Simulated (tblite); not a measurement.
# AlAsH4S (SMILES [AlH2][AsH]S) at GFN1-xTB

Aim: the energy difference between two shapes of AlAsH4S at GFN1-xTB, from 2 runs. 

The results are computed with tblite 0.8.0.

21 further runs of the same task are left out: 21 set aside as unsound or not needed.

**1. The system as given**

AlAsH4S: 7 atoms, total charge 0, spin state singlet. As SMILES, `[AlH2][AsH]S`. The shape was relaxed beforehand at GFN1-xTB. This is one conformer, not always the lowest.

Bond lengths: Al1–As2 2.341 Å, Al1–S3 2.378 Å, As2–S3 2.354 Å, Al1–H4 1.555 Å, Al1–H5 1.551 Å, As2–H6 1.506 Å, S3–H7 1.317 Å. Some angles: Al1–As2–S3 60.9°, As2–Al1–S3 59.8°, Al1–S3–As2 59.3°, Al1–As2–H6 94.4°, S3–As2–H6 89.2°, As2–Al1–H4 120.3°, As2–Al1–H5 123.7°, S3–Al1–H4 107.4°, S3–Al1–H5 105.9°, Al1–S3–H7 101.6°.

**2. Vibrational wavenumbers at GFN1-xTB**

Input file geom.xyz:

```xyz
7

Al    -0.797510     0.186368    -0.610528
As    -0.232150    -0.239607     1.621387
S      1.464969    -0.233434    -0.010268
H     -1.253889    -0.973750    -1.539539
H     -0.814436     1.604318    -1.239583
H      0.093874     1.196614     1.933981
H      1.539142    -1.540510    -0.155450
```

Input file job.py:

```python
import json
import numpy as np
from tblite.interface import Calculator
from tblite.interface import symbols_to_numbers
from ase.data import atomic_masses

symbols = list(map(str, np.loadtxt("geom.xyz", skiprows=2, usecols=0, dtype=str, ndmin=1)))
numbers = np.array(symbols_to_numbers(symbols))
positions = np.loadtxt("geom.xyz", skiprows=2, usecols=(1, 2, 3), ndmin=2) / 0.52917721

calc = Calculator("GFN1-xTB", numbers, positions, charge=0, uhf=0)
calc.set("verbosity", 0)
calc.set("accuracy", 0.01)
res = calc.singlepoint()
h = 0.005  # bohr
n = positions.size
H, D = np.zeros((n, n)), np.zeros((n, 3))
for a in range(n):
    g, d = [], []
    for sign in (1, -1):
        x = positions.ravel().copy()
        x[a] += sign * h
        calc.update(x.reshape(-1, 3))
        y = calc.singlepoint()
        g.append(y.get('gradient').ravel())
        d.append(y.get('dipole'))
    H[a], D[a] = (g[0] - g[1]) / (2 * h), (d[0] - d[1]) / (2 * h)
mass = np.repeat(atomic_masses[numbers], 3)
H = (H + H.T) / 2 / np.sqrt(np.outer(mass, mass))
# project out translations and rotations
com = positions - atomic_masses[numbers] @ positions / atomic_masses[numbers].sum()
T = [np.tile(v, len(numbers)) for v in np.eye(3)] + [np.cross(com, v).ravel() for v in np.eye(3)]
U, sv, _ = np.linalg.svd((np.array(T) * np.sqrt(mass)).T)
Q = U[:, (sv > 1e-3 * sv.max()).sum():]
w, V = np.linalg.eigh(Q.T @ H @ Q)
freq = np.sign(w) * np.sqrt(np.abs(w)) * 5140.487
inten = (((Q @ V).T / np.sqrt(mass)) @ D) ** 2
inten = inten.sum(axis=1) * 974.88
print(f"E = {res.get('energy'):.8f} Eh, max gradient {np.abs(res.get('gradient')).max():.2e} Eh/bohr")
print("mode   frequency/cm^-1   IR/(km/mol)")
for i, (v, s) in enumerate(zip(freq, inten), 1):
    print(f"{i:4d} {v:14.2f} {s:14.3f}")
zpe = freq[freq > 0].sum() / 2 / 219474.63
print(f"imaginary modes: {(freq < -10).sum()}, zero-point energy {zpe:.6f} Eh = {zpe * 627.5095:.4f} kcal/mol")
out = {k: np.asarray(res.get(k)).tolist() for k in ("energy", "gradient", "charges", "dipole", "orbital-energies", "orbital-occupations")}
out.update(symbols=symbols, positions=(positions * 0.529177210903).tolist(), frequencies=freq.tolist(), intensities=inten.tolist(), zpe=zpe)
json.dump(out, open("results.json", "w"))
```

Run with:

```console
$ python job.py
```

Log:

```text
E = -9.53524557 Eh, max gradient 6.26e-06 Eh/bohr
mode   frequency/cm^-1   IR/(km/mol)
   1         198.05         16.232
   2         242.49         16.658
   3         333.49         22.995
   4         346.38         52.487
   5         403.69         31.416
   6         461.08         17.866
   7         519.54        216.510
   8         541.26        282.601
   9         568.83         57.092
  10         766.84         71.365
  11         774.12        795.961
  12        1667.95        533.792
  13        1675.53        832.744
  14        1960.30        699.419
  15        2645.42        199.332
imaginary modes: 0, zero-point energy 0.029855 Eh = 18.7345 kcal/mol
```

Wall time 1.6 s (1 thread of Intel Xeon at 2.50GHz (Skylake/Cascade Lake), shared host).

**3. The distorted shape: energy and gradient at GFN1-xTB**

Input file script.py:

```python
"""GFN1-xTB energy and gradient with ASE"""
import json
import numpy as np
from ase import Atoms
from ase.units import Bohr
from tblite.ase import TBLite
from ase.units import Hartree
from ase.units import Debye

mol = Atoms(["Al", "As", "S", "H", "H", "H", "H"], positions=Bohr * np.array([
    [-2.971411, 1.067166, -1.774292],
    [-1.230350, -0.043313, 2.307592],
    [1.401566, -0.805401, -1.014093],
    [-3.847828, -0.819121, -3.831127],
    [-2.558071, 3.826525, -2.698897],
    [-0.647785, 2.795604, 2.378475],
    [4.219021, -2.544100, 0.868065],
]))
start = mol.get_positions()

mol.calc = TBLite(
    method="GFN1-xTB",
    multiplicity=1,
    accuracy=0.1,
    spin_polarization=1.0,
    verbosity=0,
)
print(f"Potential energy: {mol.get_potential_energy() / Hartree:.6f} Eh")
print(f"Dipole: {np.linalg.norm(mol.get_dipole_moment()) / Debye:.4f} D")
print("Charges:", np.round(mol.get_charges(), 4))
print("Forces (eV/angstrom):")
for a, F in zip(mol, mol.get_forces()):
    print(f"{a.symbol:<2} {F[0]:11.6f} {F[1]:11.6f} {F[2]:11.6f}")
json.dump(dict(energy=mol.get_potential_energy(), forces=mol.get_forces().tolist(), dipole=mol.get_dipole_moment().tolist(), charges=mol.get_charges().tolist(),
               symbols=mol.get_chemical_symbols(), start=start.tolist(), final=mol.positions.tolist()), open("results.json", "w"))
```

Run with:

```console
$ python script.py
```

Log:

```text
Potential energy: -9.446122 Eh
Dipole: 2.2062 D
Charges: [ 0.2764  0.0793 -0.096  -0.143  -0.1509 -0.0074  0.0416]
Forces (eV/angstrom):
Al    0.690908   -0.256439    0.263722
As    0.119035    0.308115   -1.081552
S     1.659486   -1.356616    2.384458
H    -0.217894   -0.093899   -0.067516
H    -0.144743    0.130233   -0.045745
H     0.097542   -0.213492    0.251542
H    -2.204335    1.482097   -1.704908
```

Run time: 1.4 s. Hardware: 1 thread of Intel Xeon at 2.50GHz (Skylake/Cascade Lake), shared host.

**4. Summary of results**

At GFN1-xTB:

```
                                 quantity        value
                first shape: total energy  -9.53525 Eh
               first shape: dipole moment       1.53 D
                 first shape: HOMO energy    -10.15 eV
                 first shape: LUMO energy     -7.14 eV
               first shape: HOMO–LUMO gap      3.01 eV
    first shape: largest force on an atom   0.000 eV/Å
  first shape: lowest harmonic wavenumber     198 cm⁻¹
 first shape: highest harmonic wavenumber    2645 cm⁻¹
           first shape: zero-point energy  78.4 kJ/mol
            distorted shape: total energy  -9.44612 Eh
           distorted shape: dipole moment       2.21 D
distorted shape: largest force on an atom   3.206 eV/Å
   energy change with the atoms displaced     2.425 eV
```

**Reading.** With the atoms displaced the energy rises by 2.43 eV (56 kcal/mol). All 15 modes (first shape) are real, so the shape is a minimum at this level.
